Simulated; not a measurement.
# GaH3 (SMILES [H][Ga]([H])[H]): levels of theory compared

Aim: a comparison of 6 runs (PBE/STO-3G, SVWN5/STO-3G, revPBE/STO-3G, wB97X/STO-3G, MP2/STO-3G, FCI/STO-3G) of GaH3. 

Program for the calculation: unnamed code.

81 further runs of the same task are left out: 49 that didn't finish, 32 set aside as unsound or not needed.

## 1. The system as given

The species is GaH3 (4 atoms), meant as a singlet with charge 0. As SMILES, `[H][Ga]([H])[H]`. The H3–Ga1 distance was set to 3.133 Å, away from the relaxed value. At this shape a bond of the SMILES string is far longer than usual.

Bond lengths: Ga1–H2 1.567 Å, Ga1–H4 1.566 Å. Angles: H2–Ga1–H4 120.0°.

## 2. A single-point energy at PBE/STO-3G (run 1)

The input, in.yaml:

```yaml
crystal:
  periodic: [false, false, false]
  atoms:
    - {symbol: Ga, position_ang: [0.757492, -1.370875, 0.021180]}
    - {symbol: H, position_ang: [2.323742, -1.400075, 0.033270]}
    - {symbol: H, position_ang: [-0.757820, 1.371010, -0.018620]}
    - {symbol: H, position_ang: [-0.050458, -2.712865, 0.023870]}
basis:
  gaussian:
    orbitals: STO-3G
hamiltonian:
  xc: {name: PBE}
accuracy: high
```

Command:

```sh
$ dft run in.yaml --threads 1 --pin off --max-ram 2610MiB --events-out events.jsonl --progress --plain --runs-dir runs
```

The program printed:

```text
Warning: RAYON_NUM_THREADS=1 ignored (pool sized by the plan → 1); use --threads N
Functional definition: PBE
  name "PBE"
  parameter kappa = 0.804
  parameter beta = 0.06672455060314922
  exchange = pbe_x(kappa = kappa, mu = beta*pi^2/3)
  correlation = pbe_c(beta = beta)
255 factors; integrals over basis functions are off by at most 2.4e-8 eV
mean field evaluation 1: about -51182.3779 eV, gradient 2.2e2 eV
mean field evaluation 2: about -51740.4842 eV, gradient 6.0e1 eV
mean field evaluation 4: about -51239.0306 eV, gradient 3.1e2 eV
mean field evaluation 8: about -51517.6086 eV, gradient 2.9e2 eV
mean field evaluation 16: about -51795.1797 eV, gradient 9.9e-2 eV
mean field evaluation 32: about -51795.1934 eV, gradient 3.1e-8 eV
mean field evaluation 64: about -51794.7629 eV, gradient 7.6e0 eV
mean field evaluation 96: about -51795.1458 eV, gradient 2.0e0 eV
mean field -51795.19343374 eV, -1903.4382506469 hartree, gradient 3.1e-8 eV, S^2 0.000000; 7 other end points of the search recorded, 0 dependent functions left out
reference -51795.19343564 eV, -1903.4382507167 hartree; 17, 17 occupied and 4, 4 virtual orbitals, 255 factors
Total energy: -51795.19343564 eV, -1903.4382507167 hartree
```

Run time: 3.3 s. Hardware: 1 thread of Arm Neoverse V1, shared host.

## 3. A single-point energy at SVWN5/STO-3G (run 2)

The input, input.yaml:

```yaml
basis:
  gaussian: {orbitals: STO-3G}
crystal:
  periodic: [false, false, false]
  atoms:
    - {symbol: Ga, position_ang: [0.757492, -1.370875, 0.021180]}
    - {symbol: H, position_ang: [2.323742, -1.400075, 0.033270]}
    - {symbol: H, position_ang: [-0.757820, 1.371010, -0.018620]}
    - {symbol: H, position_ang: [-0.050458, -2.712865, 0.023870]}
hamiltonian: {xc: {name: SVWN5}}
accuracy: high
```

Command:

```sh
$ dft run input.yaml --threads 1 --pin off --max-ram 2610MiB --events-out events.jsonl --progress --plain --runs-dir runs
```

The program printed:

```text
Warning: RAYON_NUM_THREADS=1 ignored (pool sized by the plan → 1); use --threads N
Functional definition: SVWN5
  name "SVWN5"
  exchange = slater_x
  correlation = vwn5_c
255 factors; integrals over basis functions are off by at most 2.4e-8 eV
mean field evaluation 1: about -51102.9165 eV, gradient 2.3e2 eV
mean field evaluation 2: about -51662.5034 eV, gradient 6.0e1 eV
mean field evaluation 4: about -51153.7034 eV, gradient 3.1e2 eV
mean field evaluation 8: about -51703.1421 eV, gradient 3.2e1 eV
mean field evaluation 16: about -51715.8971 eV, gradient 6.4e-1 eV
mean field evaluation 32: about -51682.4927 eV, gradient 7.3e1 eV
mean field evaluation 64: about -51714.0397 eV, gradient 2.6e1 eV
mean field evaluation 96: about -51699.9367 eV, gradient 3.0e1 eV
mean field evaluation 128: about -51715.7819 eV, gradient 2.7e0 eV
mean field -51715.90740571 eV, -1900.5245428588 hartree, gradient 1.6e-8 eV, S^2 0.000000; 7 other end points of the search recorded, 0 dependent functions left out
reference -51715.90740755 eV, -1900.5245429262 hartree; 17, 17 occupied and 4, 4 virtual orbitals, 255 factors
Total energy: -51715.90740755 eV, -1900.5245429262 hartree
```

Wall time 1.8 s (1 thread of Arm Neoverse V1, shared host).

Runs 3 to 4 aren't shown in full; the table further down has their settings and results.

## 4. A single-point energy at MP2/STO-3G (run 5)

The input, molecule.yaml:

```yaml
crystal:
  periodic: [false, false, false]
  atoms:
    - {symbol: Ga, position_ang: [0.757492, -1.370875, 0.021180]}
    - {symbol: H, position_ang: [2.323742, -1.400075, 0.033270]}
    - {symbol: H, position_ang: [-0.757820, 1.371010, -0.018620]}
    - {symbol: H, position_ang: [-0.050458, -2.712865, 0.023870]}
basis:
  gaussian: {orbitals: STO-3G}
correlation: {method: mp2, frozen_orbitals: {Ga: 9, H: 0}}
accuracy: high
```

Command:

```sh
$ dft run molecule.yaml --threads 1 --pin off --max-ram 2610MiB --events-out events.jsonl --progress --plain --runs-dir runs
```

The program printed, shortened:

```text
Warning: RAYON_NUM_THREADS=1 ignored (pool sized by the plan → 1); use --threads N
Functional definition: HF
  name "HF"
[...]
255 factors; integrals over basis functions are off by at most 2.4e-8 eV
[...]
mean field -51764.27378242 eV, -1902.3019744188 hartree, gradient 1.7e-8 eV, S^2 0.000000; 5 other end points of the search recorded, 0 dependent functions left out; unrestricted orbitals would lower it
unrestricted determinant -51771.48853546 eV, -1902.5671117028 hartree, S^2 1.9698
9 core orbitals not correlated: weight in the atoms' cores, before any rotation towards them, 1.000 or more for the frozen orbitals, at most 0.000 for the correlated occupied ones
reference -51764.27378242 eV, -1902.3019744188 hartree; 8, 8 occupied and 4, 4 virtual orbitals, 255 factors
second order -3.15155260 eV of doubles, -0.00000000 eV of singles
WARN: the method's energy lies above the unrestricted determinant's, so it is not that of the lowest state
Total energy: -51767.42533502 eV, -1902.4177918408 hartree
```

Wall time 0.36 s (1 thread of Arm Neoverse V1, shared host).

## 5. The energy at FCI/STO-3G (run 6)

The input, run.yaml:

```yaml
crystal:
  periodic: [false, false, false]
  atoms:
    - {symbol: Ga, position_ang: [0.757492, -1.370875, 0.021180]}
    - {symbol: H, position_ang: [2.323742, -1.400075, 0.033270]}
    - {symbol: H, position_ang: [-0.757820, 1.371010, -0.018620]}
    - {symbol: H, position_ang: [-0.050458, -2.712865, 0.023870]}
basis:
  gaussian: {orbitals: STO-3G}
magnetization: {spin_polarized: false}
correlation: {method: fci, frozen_orbitals: {Ga: 9, H: 0}}
accuracy: high
```

Command:

```sh
$ dft run run.yaml --threads 1 --pin off --max-ram 2610MiB --events-out events.jsonl --progress --plain --runs-dir runs
```

The program printed, shortened:

```text
Warning: RAYON_NUM_THREADS=1 ignored (pool sized by the plan → 1); use --threads N
Functional definition: HF
  name "HF"
[...]
255 factors; integrals over basis functions are off by at most 2.4e-8 eV
[...]
mean field -51764.27378242 eV, -1902.3019744188 hartree, gradient 1.7e-8 eV, S^2 0.000000; 5 other end points of the search recorded, 0 dependent functions left out; unrestricted orbitals would lower it
unrestricted determinant -51771.48853546 eV, -1902.5671117028 hartree, S^2 1.9698
9 core orbitals not correlated: weight in the atoms' cores, before any rotation towards them, 1.000 or more for the frozen orbitals, at most 0.000 for the correlated occupied ones
reference -51764.27378242 eV, -1902.3019744188 hartree; 8, 8 occupied and 4, 4 virtual orbitals, 255 factors
state -51772.38932755 eV, -1902.6002152018 hartree
Total energy: -51772.38932755 eV, -1902.6002152018 hartree
```

It took 4.2 s on 1 thread of Arm Neoverse V1, shared host; peak memory 0.16 GiB.

## 6. Overview of the runs

| run | level | frozen core orbitals | energy (Eh) | wall time |
| --- | --- | --- | --- | --- |
| 1 | PBE/STO-3G | – | -1903.438251 | 3.3 s |
| 2 | SVWN5/STO-3G | – | -1900.524543 | 1.8 s |
| 3 | revPBE/STO-3G | – | -1903.646815 | 3.6 s |
| 4 | wB97X/STO-3G | – | -1903.791870 | 8.1 s |
| 5 | MP2/STO-3G | 9 | -1902.417792 | 0.36 s |
| 6 | FCI/STO-3G | 9 | -1902.600215 | 4.2 s |

## 7. Summary of results

| quantity | value |
| --- | --- |
| run 6: total energy | -1902.60022 Eh |
| run 6: correlation energy (9 core orbitals frozen) | -298.2 mEh |

In words: Against full CI in this basis: MP2 +182.4 mEh. Totals of different functionals can't be ranked against each other. In run 5 the log says that unrestricted orbitals would lower the reference, so the values rest on an unstable closed-shell determinant (other closed-shell runs at this shape may share the fault). In runs 1, 2, 3, 4, 5, 6 the basis is minimal, so the values are rough. All runs together took 21 s, the longest 8.1 s.
